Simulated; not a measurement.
# IrC: from a guess to a relaxed structure

Where does this trial cell of IrC go when cell and atoms are let free?

Program: an electronic-structure code. Level of theory: DFT PBE, scalar-relativistic, plane waves, PAW. These are calculated values, not measurements.

## Step 1: Starting point

It takes space group P4/mmm (No. 123, tetragonal). The conventional cell has a = 3.238 Å, b = 3.238 Å, c = 14.000 Å, α = 90.00°, β = 90.00°, γ = 90.00°. Ir (site symmetry 4/mmm) has 4 C at 2.29 Å as nearest neighbours. C (site symmetry 4/mmm) is surrounded by 4 Ir at 2.29 Å.

As a file:

```
CELL_PARAMETERS angstrom
3.23841 0.00000 0.00000
0.00000 3.23841 0.00000
0.00000 0.00000 14.00000
ATOMIC_POSITIONS crystal
Ir 0.00000 0.00000 0.50000
C 0.50000 0.50000 0.50000
```

A structure generator made this guess: random sheet by layer group and Wyckoff sites. Lengths come from tabulated atomic sizes and are only a guess.

Only a and b are periodic; c spans vacuum, so the box's volume, pressure and space group aren't properties of the sheet.

## Step 2: Probe: one point on a coarse mesh

File input.yaml:

```yaml
crystal:
  lattice:
    - [3.238409, 0.0, 0.0]
    - [0.0, 3.238409, 0.0]
    - [0.0, 0.0, 14.0]
  atoms:
    - { symbol: Ir, position: [0.0, 0.0, 0.5] }
    - { symbol: C, position: [0.5, 0.5, 0.5] }
  periodic: [true, true, false]
basis:
  ecutwfc: 420
kpoints:
  mp_grid: { grid: [6, 6, 1] }
hamiltonian:
  xc: pbe
scf:
  occupations: { method: gaussian, width: 0.1 }
  lower_state_search: "off"
output:
  forces: true
  stress: true
  eigenvalues: true
```

Command:

```console
> dft run input.yaml --threads 1 --pin off --max-ram 2048MiB --backend cpu --events-out ev --progress --plain --runs-dir out
```

What it wrote, shortened:

```text
[...]
SCF converged after 7 iterations
Free energy (F): -12181.576060 eV
[...]
E sigma→0 (E₀):  -12181.565714 eV
Entropy (-TS):   -0.020692 eV (-10.346 meV/atom)
Fermi energy:    -5.855129 eV
[...]
--- Forces (eV/Å), atoms counted from 1 ---
  atom   1  Ir    -0.00000000     0.00000000     0.00000000
  atom   2  C      0.00000000     0.00000000     0.00000000
[...]
--- 2D stress c σ (N/m, compression-positive) ---
      -19.698147       0.000000       0.000000
        0.000000     -19.698147       0.000000
        0.000000       0.000000       0.000000
  P = ½ c Tr σ = -19.6981 N/m
--- Band table (eV; the first three rows and the last of 10) ---
  k-point 0: bands = ["-97.6582", "-54.7763", "-54.7763", "-53.8744", "-17.3262", "-9.3656", "-7.4129", "-7.3033", "-6.9303", "-6.5844", "-6.5844", "-6.0438", "-6.0438", "-1.5806", "-0.7851"]
[...]
```

Wall time 3.3 s (1 thread of AMD EPYC 7B13 (Zen 3), shared host); peak memory 0.47 GiB.

From the probe: largest force 0.00 eV/Å, gap on this mesh none (metal). A cheap, loose relaxation comes first.

(Continued in part 2 of 3.)
